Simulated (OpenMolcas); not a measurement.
# Pt⁶⁺ among point charges: CASSCF and CASPT2 levels and susceptibility, part 2 of 2

How does a field of 6 point charges split the states of Pt⁶⁺, and what χT follows?

OpenMolcas 26.06; ANO-RCC-VDZP, DKH2, active space 4 electrons in 5 orbitals (5d), orbitals: per spin and parity. Surroundings: 6 point charges of -1.7 e arranged as a trigonal prism (D3h), 2.01 Å from the ion, with a polar angle of 49.6° against the regular 49.1°. The steps go on from the part before.

**7. CASPT2: IPEA 0.25, imaginary shift 0.1 (closed shells correlated: 4f 5s 5p)**

The input, a.inp:

```
>>> COPY JOB001 $Project.JobIph
&CASPT2
Multistate=5 1 2 3 4 5
NoMult
Frozen=23
IPEA=0.25
Imaginary=0.1
MaxIter=60
WThr=0.0 0.3 0.05
PrWF=0.5
NoMix
>>> COPY JOB002 $Project.JobIph
&CASPT2
Multistate=45 1 2 3 4 5 6 7 8 9 10 11 12 13 14 15 16 17 18 19 20 21 22
23 24 25 26 27 28 29 30 31 32 33 34 35 36 37 38 39 40 41 42 43 44 45
NoMult
Frozen=23
IPEA=0.25
Imaginary=0.1
MaxIter=60
WThr=0.0 0.3 0.05
PrWF=0.5
NoMix
>>> COPY JOB003 $Project.JobIph
&CASPT2
Multistate=50 1 2 3 4 5 6 7 8 9 10 11 12 13 14 15 16 17 18 19 20 21 22
23 24 25 26 27 28 29 30 31 32 33 34 35 36 37 38 39 40 41 42 43 44 45 46
47 48 49 50
NoMult
Frozen=23
IPEA=0.25
Imaginary=0.1
MaxIter=60
WThr=0.0 0.3 0.05
PrWF=0.5
NoMix
```

The log of the run:

```text
Orbital specifications:
      -----------------------

      Symmetry species                           1
                                                 a
      Frozen orbitals                           23
      Inactive orbitals                         11
      Active orbitals                            5
      Secondary orbitals                        20
      Deleted orbitals                           0
      Number of basis functions                 59
Type of calculation                        SS-CASPT2
      Fock operator                              state-specific
      IPEA shift                                 0.25
      Real shift                                 0.00
      Imaginary shift                            0.10
      The input orbitals will be transformed to quasi-canonical
Reference energy:      -18403.6343562167
      E2 (Non-variational):      -0.2055681232
      Shift correction:          -0.0000592404
      E2 (Variational):          -0.2056273635
      Total energy:          -18403.8399835803
      Residual norm:              0.0000006911
      Reference weight:           0.96772
      Contributions to the CASPT2 correlation energy
      Active & Virtual Only:         -0.0205368913
      One Inactive Excited:          -0.0886027020
      Two Inactive Excited:          -0.0964285299
Reference energy:      -18403.6343561762
      E2 (Non-variational):      -0.2055683572
      Shift correction:          -0.0000592411
      E2 (Variational):          -0.2056275983
      Total energy:          -18403.8399837744
      Residual norm:              0.0000006906
      Reference weight:           0.96772
      Contributions to the CASPT2 correlation energy
      Active & Virtual Only:         -0.0205368921
      One Inactive Excited:          -0.0886029600
      Two Inactive Excited:          -0.0964285050
::    CASPT2 Root  1     Total energy: -18403.83998358
::    CASPT2 Root  2     Total energy: -18403.83998377
::    CASPT2 Root  3     Total energy: -18403.82854027
::    CASPT2 Root  4     Total energy: -18403.81069596
::    CASPT2 Root  5     Total energy: -18403.81133900
Orbital specifications:
      -----------------------

      Symmetry species                           1
                                                 a
      Frozen orbitals                           23
      Inactive orbitals                         11
      Active orbitals                            5
      Secondary orbitals                        20
      Deleted orbitals                           0
      Number of basis functions                 59
Type of calculation                        SS-CASPT2
      Fock operator                              state-specific
      IPEA shift                                 0.25
      Real shift                                 0.00
      Imaginary shift                            0.10
      The input orbitals will be transformed to quasi-canonical
Reference energy:      -18403.5416914014
      E2 (Non-variational):      -0.2078411217
      Shift correction:          -0.0000619232
      E2 (Variational):          -0.2079030449
      Total energy:          -18403.7495944463
      Residual norm:              0.0000002539
      Reference weight:           0.96730
      Contributions to the CASPT2 correlation energy
      Active & Virtual Only:         -0.0217834780
      One Inactive Excited:          -0.0890910160
      Two Inactive Excited:          -0.0969666277
Reference energy:      -18403.5391245282
      E2 (Non-variational):      -0.2091334558
      Shift correction:          -0.0000658235
      E2 (Variational):          -0.2091992793
      Total energy:          -18403.7483238075
      Residual norm:              0.0000003581
      Reference weight:           0.96640
      Contributions to the CASPT2 correlation energy
      Active & Virtual Only:         -0.0203275973
      One Inactive Excited:          -0.0946025416
      Two Inactive Excited:          -0.0942033169
::    CASPT2 Root  1     Total energy: -18403.74959445
::    CASPT2 Root  2     Total energy: -18403.74832381
::    CASPT2 Root  3     Total energy: -18403.74832347
::    CASPT2 Root  4     Total energy: -18403.74778146
::    CASPT2 Root  5     Total energy: -18403.74771707
::    CASPT2 Root  6     Total energy: -18403.74171851
::    CASPT2 Root  7     Total energy: -18403.74171803
::    CASPT2 Root  8     Total energy: -18403.74255373
::    CASPT2 Root  9     Total energy: -18403.74253597
::    CASPT2 Root 10     Total energy: -18403.74124765
::    CASPT2 Root 11     Total energy: -18403.74124758
::    CASPT2 Root 12     Total energy: -18403.73193075
::    CASPT2 Root 13     Total energy: -18403.73208978
::    CASPT2 Root 14     Total energy: -18403.73173181
::    CASPT2 Root 15     Total energy: -18403.73173162
::    CASPT2 Root 16     Total energy: -18403.72939484
::    CASPT2 Root 17     Total energy: -18403.72932446
::    CASPT2 Root 18     Total energy: -18403.72497851
::    CASPT2 Root 19     Total energy: -18403.72484793
::    CASPT2 Root 20     Total energy: -18403.72736938
::    CASPT2 Root 21     Total energy: -18403.71926987
::    CASPT2 Root 22     Total energy: -18403.71201733
::    CASPT2 Root 23     Total energy: -18403.70936814
::    CASPT2 Root 24     Total energy: -18403.70927860
::    CASPT2 Root 25     Total energy: -18403.70776301
::    CASPT2 Root 26     Total energy: -18403.70774504
::    CASPT2 Root 27     Total energy: -18403.70450328
::    CASPT2 Root 28     Total energy: -18403.70453148
::    CASPT2 Root 29     Total energy: -18403.69745519
::    CASPT2 Root 30     Total energy: -18403.69745520
Orbital specifications:
      -----------------------

      Symmetry species                           1
                                                 a
      Frozen orbitals                           23
      Inactive orbitals                         11
      Active orbitals                            5
      Secondary orbitals                        20
      Deleted orbitals                           0
      Number of basis functions                 59
Type of calculation                        SS-CASPT2
      Fock operator                              state-specific
      IPEA shift                                 0.25
      Real shift                                 0.00
      Imaginary shift                            0.10
      The input orbitals will be transformed to quasi-canonical
Reference energy:      -18403.4992413166
      E2 (Non-variational):      -0.2094270278
      Shift correction:          -0.0000612751
      E2 (Variational):          -0.2094883028
      Total energy:          -18403.7087296194
      Residual norm:              0.0000001739
      Reference weight:           0.96703
      Contributions to the CASPT2 correlation energy
      Active & Virtual Only:         -0.0203239426
      One Inactive Excited:          -0.0941802887
      Two Inactive Excited:          -0.0949227964
Reference energy:      -18403.4992413165
      E2 (Non-variational):      -0.2092850600
      Shift correction:          -0.0000610889
      E2 (Variational):          -0.2093461489
      Total energy:          -18403.7085874654
      Residual norm:              0.0000001740
      Reference weight:           0.96709
      Contributions to the CASPT2 correlation energy
      Active & Virtual Only:         -0.0203239101
      One Inactive Excited:          -0.0940405299
      Two Inactive Excited:          -0.0949206200
::    CASPT2 Root  1     Total energy: -18403.70872962
::    CASPT2 Root  2     Total energy: -18403.70858747
::    CASPT2 Root  3     Total energy: -18403.70263831
::    CASPT2 Root  4     Total energy: -18403.70263794
::    CASPT2 Root  5     Total energy: -18403.70809419
::    CASPT2 Root  6     Total energy: -18403.69769342
::    CASPT2 Root  7     Total energy: -18403.69766011
::    CASPT2 Root  8     Total energy: -18403.69883524
::    CASPT2 Root  9     Total energy: -18403.69883442
::    CASPT2 Root 10     Total energy: -18403.69015746
::    CASPT2 Root 11     Total energy: -18403.69041671
::    CASPT2 Root 12     Total energy: -18403.69206118
::    CASPT2 Root 13     Total energy: -18403.69200659
::    CASPT2 Root 14     Total energy: -18403.67968696
::    CASPT2 Root 15     Total energy: -18403.67968843
::    CASPT2 Root 16     Total energy: -18403.67581797
::    CASPT2 Root 17     Total energy: -18403.67924575
::    CASPT2 Root 18     Total energy: -18403.67944111
::    CASPT2 Root 19     Total energy: -18403.67747949
::    CASPT2 Root 20     Total energy: -18403.67756443
::    CASPT2 Root 21     Total energy: -18403.67765663
::    CASPT2 Root 22     Total energy: -18403.67756876
::    CASPT2 Root 23     Total energy: -18403.66841668
::    CASPT2 Root 24     Total energy: -18403.66842028
::    CASPT2 Root 25     Total energy: -18403.67184140
::    CASPT2 Root 26     Total energy: -18403.65991853
::    CASPT2 Root 27     Total energy: -18403.65991852
::    CASPT2 Root 28     Total energy: -18403.64118866
::    CASPT2 Root 29     Total energy: -18403.64118145
::    CASPT2 Root 30     Total energy: -18403.63408277
```

Time for this run: 15 s (1 thread of Intel Xeon 6975P-C (Granite Rapids), shared host).

SS-CASPT2: lowest energy less the reference's lowest, -0.2056 hartree; reference weights 0.959 to 0.968.

States without spin-orbit coupling:

```
state  degeneracy  E (cm-1)  free-ion L (%)
   5E           2         0         D (100)
  5A1           1      2512         D (100)
   5E           2      6357         D (100)
  3A2           1     19838          H (65)
   3E           2     20117         H (100)
   3E           2     20243          H (51)
  3A1           1     21383          H (64)
  3A2           1     21387          H (64)
   3E           2     21567          H (85)
   3E           2     21670          P (50)
   3E           2     23697          H (91)
   3E           2     23759          G (48)
  3A2           1     24271          F (74)
  3A1           1     24287          F (74)
  3A2           1     24716          P (61)
   3E           2     25255          F (57)
  3A2           1     26494          F (37)
  3A1           1     28085          G (94)
   3E           2     28677          G (52)
   1E           2     28823          I (76)
  1A1           1     28946          G (89)
  3A2           1     29019          G (47)
  3A1           1     29023          G (47)
   3E           2     29731          G (91)
```

With spin-orbit coupling:

```json
{"E (cm-1)": "0", "Degeneracy": "1", "Label": "A1", "2S+1": "5", "g": ""}
{"E (cm-1)": "7190", "Degeneracy": "2", "Label": "E", "2S+1": "5", "g": "0.00 0.00 3.54"}
{"E (cm-1)": "9460", "Degeneracy": "1", "Label": "A2", "2S+1": "5", "g": ""}
{"E (cm-1)": "13450", "Degeneracy": "2", "Label": "E", "2S+1": "5", "g": "0.00 0.00 6.22"}
{"E (cm-1)": "13460", "Degeneracy": "2", "Label": "E", "2S+1": "5", "g": "0.00 0.00 3.79"}
{"E (cm-1)": "16270", "Degeneracy": "1", "Label": "A1", "2S+1": "5", "g": ""}
{"E (cm-1)": "16760", "Degeneracy": "1", "Label": "A1", "2S+1": "5", "g": ""}
{"E (cm-1)": "16760", "Degeneracy": "1", "Label": "A2", "2S+1": "5", "g": ""}
{"E (cm-1)": "18550", "Degeneracy": "2", "Label": "E", "2S+1": "5", "g": "0.00 0.00 6.54"}
{"E (cm-1)": "18660", "Degeneracy": "1", "Label": "A2", "2S+1": "5", "g": ""}
{"E (cm-1)": "19260", "Degeneracy": "2", "Label": "E", "2S+1": "5", "g": "0.00 0.00 3.22"}
{"E (cm-1)": "20150", "Degeneracy": "1", "Label": "A1", "2S+1": "5", "g": ""}
{"E (cm-1)": "20950", "Degeneracy": "2", "Label": "E", "2S+1": "5", "g": "0.00 0.00 1.00"}
{"E (cm-1)": "21880", "Degeneracy": "2", "Label": "E", "2S+1": "3", "g": "0.00 0.00 9.71"}
{"E (cm-1)": "22200", "Degeneracy": "2", "Label": "E", "2S+1": "5", "g": "0.00 0.00 3.97"}
{"E (cm-1)": "23090", "Degeneracy": "1", "Label": "A1", "2S+1": "5", "g": ""}
{"E (cm-1)": "23090", "Degeneracy": "1", "Label": "A2", "2S+1": "5", "g": ""}
{"E (cm-1)": "27610", "Degeneracy": "1", "Label": "A1", "2S+1": "3", "g": ""}
{"E (cm-1)": "29550", "Degeneracy": "1", "Label": "A2", "2S+1": "3", "g": ""}
{"E (cm-1)": "29550", "Degeneracy": "1", "Label": "A1", "2S+1": "3", "g": ""}
{"E (cm-1)": "29710", "Degeneracy": "2", "Label": "E", "2S+1": "3", "g": "0.00 0.00 4.83"}
{"E (cm-1)": "30680", "Degeneracy": "2", "Label": "E", "2S+1": "3", "g": "0.00 0.00 2.24"}
{"E (cm-1)": "30680", "Degeneracy": "2", "Label": "E", "2S+1": "3", "g": "0.00 0.00 8.74"}
{"E (cm-1)": "31040", "Degeneracy": "1", "Label": "A1", "2S+1": "3", "g": ""}
```

Powder χT (cm³ K/mol): 0.00 at 2 K, 0.00 at 5 K, 0.00 at 10 K, 0.00 at 20 K, 0.01 at 50 K, 0.01 at 100 K, 0.02 at 150 K, 0.02 at 200 K, 0.03 at 250 K, 0.03 at 300 K.

**8. The methods side by side**

A. CASSCF
B. SS-CASPT2, IPEA 0.25, imaginary shift 0.1 (closed shells correlated: 4f 5s 5p)

```
method  ground state  first state of that spin (cm-1)  first gap with spin-orbit (cm-1)  χT at 300 K
     A            5E                         5A1 2400                            6615.7         0.04
     B            5E                         5A1 2512                            7189.7         0.03
```

**9. Results**

This closing draws on all 2 parts.

| quantity | value |
| --- | --- |
| method | SS-CASPT2, IPEA 0.25, imaginary shift 0.1 (closed shells correlated: 4f 5s 5p) |
| spin-free ground state | 5E, 2-fold in its orbital part |
| first state of the same spin within the active space | 5A1 at 2510 cm⁻¹ |
| lowest level | 1-fold A1 |
| next level | 7189.7 cm⁻¹ |
| χT at 300 K | 0.03 cm³ K/mol |
| effective moment at 300 K | 0.50 μB |

Cost by method:

```
                                                 method  time of its own steps  time with the reference
                                              A. CASSCF                   20 s                     20 s
B. SS-CASPT2, IPEA 0.25, imaginary shift 0.1, +4f 5s 5p                   15 s                     34 s
```

Times are of one thread on a shared host.

In words: The spin-free ground state (5E) comes to 100 % from free-ion D terms and keeps the highest spin of the shell. χT at 300 K is 0.03, against 3.01 cm³ K/mol for the spin alone, so spin-orbit coupling lowers it. An active space of the d shell alone favours high spin; real ions in strong fields can be low spin. CASPT2 does not keep the components of a term degenerate, and the means are used. The field of point charges can differ much from that of real complexes. With metal d orbitals alone active, the gaps between spin states are rough; where two lie within a few thousand cm-1, their order is open. This is an electrostatic model: the charges have no orbitals.
